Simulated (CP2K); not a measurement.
# C3H9In (trimethylindium (TMIn)): BLYP-D3(BJ)/DZVP-MOLOPT-SR-GTH (core potential)

What is the energy change on altering one bond length of C3H9In (trimethylindium (TMIn)) at BLYP-D3(BJ)/DZVP-MOLOPT-SR-GTH (core potential)? 

Program for the calculation: CP2K 2026.2.

## (1) The system as given

The species is C3H9In (13 atoms), meant as a singlet with charge 0. SMILES: `[CH3][In]([CH3])[CH3]`. The shape is that of a PBE0-D4/def2-TZVP optimisation.

Bond lengths: C1–In2 2.164 Å, In2–C3 2.164 Å, In2–C4 2.164 Å, C1–H5 1.091 Å, C1–H6 1.094 Å, C1–H7 1.091 Å, C3–H8 1.091 Å, C3–H9 1.091 Å, C3–H10 1.094 Å, C4–H11 1.091 Å, C4–H12 1.094 Å, C4–H13 1.091 Å. Some angles: C1–In2–C3 120.0°, C1–In2–C4 120.1°, C3–In2–C4 119.9°, In2–C1–H5 111.3°, In2–C1–H6 109.3°, In2–C1–H7 111.3°, In2–C3–H8 111.3°, In2–C3–H9 111.4°, In2–C3–H10 109.2°, In2–C4–H11 111.4°.

## (2) The energy at BLYP-D3(BJ)/DZVP-MOLOPT-SR-GTH (core potential)

molecule.xyz reads:

```xyz
13

C     -0.506200     1.897900    -0.902800
In     0.007900    -0.003300    -0.006900
C      1.475300    -0.088600     1.581000
C     -0.956600    -1.818200    -0.683200
H      0.329400     2.598000    -0.853700
H     -1.344900     2.339400    -0.357000
H     -0.811500     1.777000    -1.943300
H      1.276400    -0.918200     2.261200
H      1.500700     0.842500     2.149300
H      2.467200    -0.242700     1.146600
H     -1.254700    -1.743900    -1.730100
H     -1.858700    -1.990800    -0.089300
H     -0.304000    -2.683700    -0.557100
```

run.inp reads:

```
&global
  project run
  run_type ENERGY
  print_level MEDIUM
&end

&force_eval
  method QS
  &dft
    basis_set_file_name BASIS_MOLOPT
    potential_file_name GTH_POTENTIALS
    # Quickstep
    &qs
      method GPW
      eps_default 1.0E-10
    &end
    &mgrid
      cutoff 400
      rel_cutoff 50
      ngrids 4
    &end
    # cluster boundary conditions
    &poisson
      periodic NONE
      poisson_solver MULTIPOLE
    &end
    # SCF settings
    &scf
      scf_guess ATOMIC
      eps_scf 1.0E-06
      max_scf 50
      &ot
        minimizer DIIS
        preconditioner FULL_SINGLE_INVERSE
      &end
      &outer_scf
        eps_scf 1.0E-06
        max_scf 8
      &end
    &end
    # functional
    &xc
      &xc_functional BLYP
      &end
      &vdw_potential
        potential_type PAIR_POTENTIAL
        &pair_potential
          type DFTD3(BJ)
          parameter_file_name dftd3.dat
          reference_functional BLYP
          r_cutoff 15
        &end
      &end
    &end
    &print
      &moments
        periodic F
        reference COM
        max_moment 1
      &end
      &mo_cubes
        nlumo 5
        nhomo -1
        write_cube F
      &end
      &hirshfeld OFF
      &end
    &end
  &end
  &subsys
    &cell
      abc 11.3 12.3 11.2
      periodic NONE
    &end
    &topology
      coord_file_name molecule.xyz
      coord_file_format XYZ
      &center_coordinates
      &end
    &end
    &kind C
      basis_set DZVP-MOLOPT-SR-GTH-q4
      potential GTH-BLYP-q4
    &end
    &kind In
      basis_set DZVP-MOLOPT-SR-GTH-q13
      potential GTH-BLYP-q13
    &end
    &kind H
      basis_set DZVP-MOLOPT-SR-GTH-q1
      potential GTH-BLYP-q1
    &end
  &end
&end
```

The run is started by

```console
$ OMP_NUM_THREADS=1 cp2k.psmp -i run.inp -o run.out
```

The program printed:

```text
CP2K| version string:                                       CP2K version 2026.2
[...]
 GLOBAL| Method name                                                        CP2K
[...]
 GLOBAL| Run type                                                         ENERGY
[...]
 DFT| Spin restricted Kohn-Sham (RKS) calculation                            RKS
 DFT| Multiplicity                                                             1
[...]
 DFT| Charge                                                                   0
[...]
 FUNCTIONAL| BECKE88:
 FUNCTIONAL| LYP:
[...]
 QS| Method:                                                                 GPW
[...]
 QS| Density cutoff [a.u.]:                                                200.0
[...]
 QS| Relative density cutoff [a.u.]:                                        25.0
[...]
                             - Atoms:                                         13
[...]
                             - Spherical basis functions:                    109
[...]
 Number of electrons:                                                         34
[...]
     1 OT DIIS     0.80E-01    1.4     0.14384959       -75.9952431354 -7.60E+01
[...]
    24 OT DIIS     0.80E-01    1.6     0.00000079       -78.4260798722 -5.83E-10
  *** SCF run converged in    24 steps ***
[...]
  Overlap energy of the core charge distribution:               0.00000260618904
  Self energy of the core charge distribution:               -142.69821357621657
  Core Hamiltonian energy:                                     45.38009498487964
  Hartree energy:                                              34.68399774653079
  Exchange-correlation energy:                                -15.77444778761736
  Dispersion energy:                                           -0.01751384596790
  Total energy:                                               -78.42607987220237
[...]
                     Mulliken Population Analysis
 #  Atom  Element  Kind  Atomic population                           Net charge
       1     C        1          4.330360                             -0.330360
       2     In       2         12.443144                              0.556856
       3     C        1          4.330186                             -0.330186
       4     C        1          4.330414                             -0.330414
       5     H        3          0.951641                              0.048359
       6     H        3          0.952013                              0.047987
       7     H        3          0.951677                              0.048323
       8     H        3          0.951657                              0.048343
       9     H        3          0.951611                              0.048389
      10     H        3          0.951950                              0.048050
      11     H        3          0.951679                              0.048321
      12     H        3          0.951997                              0.048003
[...]
  Dipole moment [Debye]
    X= -0.6016965E-02 Y=  0.1976211E-02 Z=  0.4723630E-02  Total=      0.0079008
[...]
 HOMO - LUMO gap [eV] :    4.158084
 ENERGY| Total FORCE_EVAL ( QS ) energy [hartree]            -78.426079872202365
[...]
```

It took 39 s on 1 thread of Arm Neoverse V2, shared host; peak memory 1.1 GiB.

## (3) The distorted shape

qs.inp reads:

```
&GLOBAL
  PROJECT qs
  RUN_TYPE ENERGY
  PRINT_LEVEL MEDIUM
&END GLOBAL

&FORCE_EVAL
  METHOD QUICKSTEP
  &DFT
    BASIS_SET_FILE_NAME BASIS_MOLOPT
    POTENTIAL_FILE_NAME GTH_POTENTIALS
    CHARGE 0
    MULTIPLICITY 1
    &QS
      METHOD GPW
      EPS_DEFAULT 1.0E-10
    &END QS
    &MGRID
      CUTOFF 400
      REL_CUTOFF 50
      NGRIDS 4
    &END MGRID
    &POISSON
      PERIODIC NONE
      POISSON_SOLVER MULTIPOLE
    &END POISSON
    &SCF
      SCF_GUESS ATOMIC
      EPS_SCF 1.0E-06
      MAX_SCF 50
      &OT ON
        MINIMIZER DIIS
        PRECONDITIONER FULL_SINGLE_INVERSE
      &END OT
      &OUTER_SCF
        EPS_SCF 1.0E-06
        MAX_SCF 8
      &END OUTER_SCF
    &END SCF
    &XC
      &XC_FUNCTIONAL BLYP
      &END XC_FUNCTIONAL
      &VDW_POTENTIAL
        POTENTIAL_TYPE PAIR_POTENTIAL
        &PAIR_POTENTIAL
          TYPE DFTD3(BJ)
          PARAMETER_FILE_NAME dftd3.dat
          REFERENCE_FUNCTIONAL BLYP
          R_CUTOFF 15
        &END PAIR_POTENTIAL
      &END VDW_POTENTIAL
    &END XC
    &PRINT
      &MOMENTS
        PERIODIC F
        REFERENCE COM
        MAX_MOMENT 1
      &END MOMENTS
      &MO_CUBES
        NLUMO 3
        NHOMO -1
        WRITE_CUBE F
      &END MO_CUBES
      &HIRSHFELD OFF
      &END HIRSHFELD
    &END PRINT
  &END DFT
  &SUBSYS
    &CELL
      ABC [angstrom] 11.3 12.8 11.2
      PERIODIC NONE
    &END CELL
    &COORD
      C     -1.174672     1.337826    -0.942080
      In    -0.660572    -0.563374    -0.046180
      C      0.806828    -0.648674     1.541720
      C     -1.625072    -2.378274    -0.722480
      H      0.329400     2.598000    -0.853700
      H     -2.013372     1.779326    -0.396280
      H     -1.479972     1.216926    -1.982580
      H      0.607928    -1.478274     2.221920
      H      0.832228     0.282426     2.110020
      H      1.798728    -0.802774     1.107320
      H     -1.923172    -2.303974    -1.769380
      H     -2.527172    -2.550874    -0.128580
      H     -0.972472    -3.243774    -0.596380
    &END COORD
    &TOPOLOGY
      &CENTER_COORDINATES
      &END CENTER_COORDINATES
    &END TOPOLOGY
    &KIND C
      BASIS_SET DZVP-MOLOPT-SR-GTH-q4
      POTENTIAL GTH-BLYP-q4
    &END KIND
    &KIND In
      BASIS_SET DZVP-MOLOPT-SR-GTH-q13
      POTENTIAL GTH-BLYP-q13
    &END KIND
    &KIND H
      BASIS_SET DZVP-MOLOPT-SR-GTH-q1
      POTENTIAL GTH-BLYP-q1
    &END KIND
  &END SUBSYS
&END FORCE_EVAL
```

The run is started by

```console
$ OMP_NUM_THREADS=1 cp2k.psmp qs.inp > qs.out
```

The program printed:

```text
CP2K| version string:                                       CP2K version 2026.2
[...]
 GLOBAL| Method name                                                        CP2K
[...]
 GLOBAL| Run type                                                         ENERGY
[...]
 DFT| Spin restricted Kohn-Sham (RKS) calculation                            RKS
 DFT| Multiplicity                                                             1
[...]
 DFT| Charge                                                                   0
[...]
 FUNCTIONAL| BECKE88:
 FUNCTIONAL| LYP:
[...]
 QS| Method:                                                                 GPW
[...]
 QS| Density cutoff [a.u.]:                                                200.0
[...]
 QS| Relative density cutoff [a.u.]:                                        25.0
[...]
                             - Atoms:                                         13
[...]
                             - Spherical basis functions:                    109
[...]
 Number of electrons:                                                         34
[...]
     1 OT DIIS     0.80E-01    1.5     0.15199660       -75.4416796439 -7.54E+01
[...]
    34 OT DIIS     0.80E-01    1.6     0.00000091       -78.2994505518 -6.04E-10
  *** SCF run converged in    34 steps ***
[...]
  Overlap energy of the core charge distribution:               0.00000231092157
  Self energy of the core charge distribution:               -142.69821357621657
  Core Hamiltonian energy:                                     45.10965274089873
  Hartree energy:                                              34.94492115704629
  Exchange-correlation energy:                                -15.63729951409833
  Dispersion energy:                                           -0.01851367039434
  Total energy:                                               -78.29945055184267
[...]
                     Mulliken Population Analysis
 #  Atom  Element  Kind  Atomic population                           Net charge
       1     C        1          4.283627                             -0.283627
       2     In       2         12.582962                              0.417038
       3     C        1          4.328479                             -0.328479
       4     C        1          4.322637                             -0.322637
       5     H        3          0.836126                              0.163874
       6     H        3          0.971124                              0.028876
       7     H        3          0.969171                              0.030829
       8     H        3          0.951707                              0.048293
       9     H        3          0.950284                              0.049716
      10     H        3          0.951240                              0.048760
      11     H        3          0.950955                              0.049045
      12     H        3          0.950920                              0.049080
[...]
  Dipole moment [Debye]
    X= -0.2350624E+00 Y= -0.2842132E+00 Z= -0.1697230E-01  Total=      0.3692147
[...]
 HOMO - LUMO gap [eV] :    3.705050
 ENERGY| Total FORCE_EVAL ( QS ) energy [hartree]            -78.299450551842668
[...]
```

Wall time 58 s (1 thread of Arm Neoverse V2, shared host); peak memory 1.2 GiB.

## (4) Results

At BLYP-D3(BJ)/DZVP-MOLOPT-SR-GTH (core potential):

```
                                                         quantity          value
                                        first shape: total energy   -78.42608 Eh
                                       first shape: dipole moment         0.01 D
                                         first shape: HOMO energy       -5.61 eV
                                         first shape: LUMO energy       -1.45 eV
                                       first shape: HOMO–LUMO gap        4.16 eV
                                   first shape: dispersion energy  -45.98 kJ/mol
                                    distorted shape: total energy   -78.29945 Eh
                                   distorted shape: dipole moment         0.37 D
                                     distorted shape: HOMO energy       -5.48 eV
                                     distorted shape: LUMO energy       -1.78 eV
                                   distorted shape: HOMO–LUMO gap        3.71 eV
                               distorted shape: dispersion energy  -48.61 kJ/mol
energy change with the C1–H5 bond stretched from 1.091 to 1.964 Å       3.446 eV
```

In words: One bond (distorted shape) is far stretched, which a spin-restricted single reference describes badly; a broken-symmetry solution may lie lower. With the C1–H5 bond stretched from 1.091 to 1.964 Å the energy rises by 3.45 eV (332 kJ/mol). The first shape isn't relaxed at this level, so the change isn't measured from a minimum. A restricted reference can't describe the breaking bond well at this length.
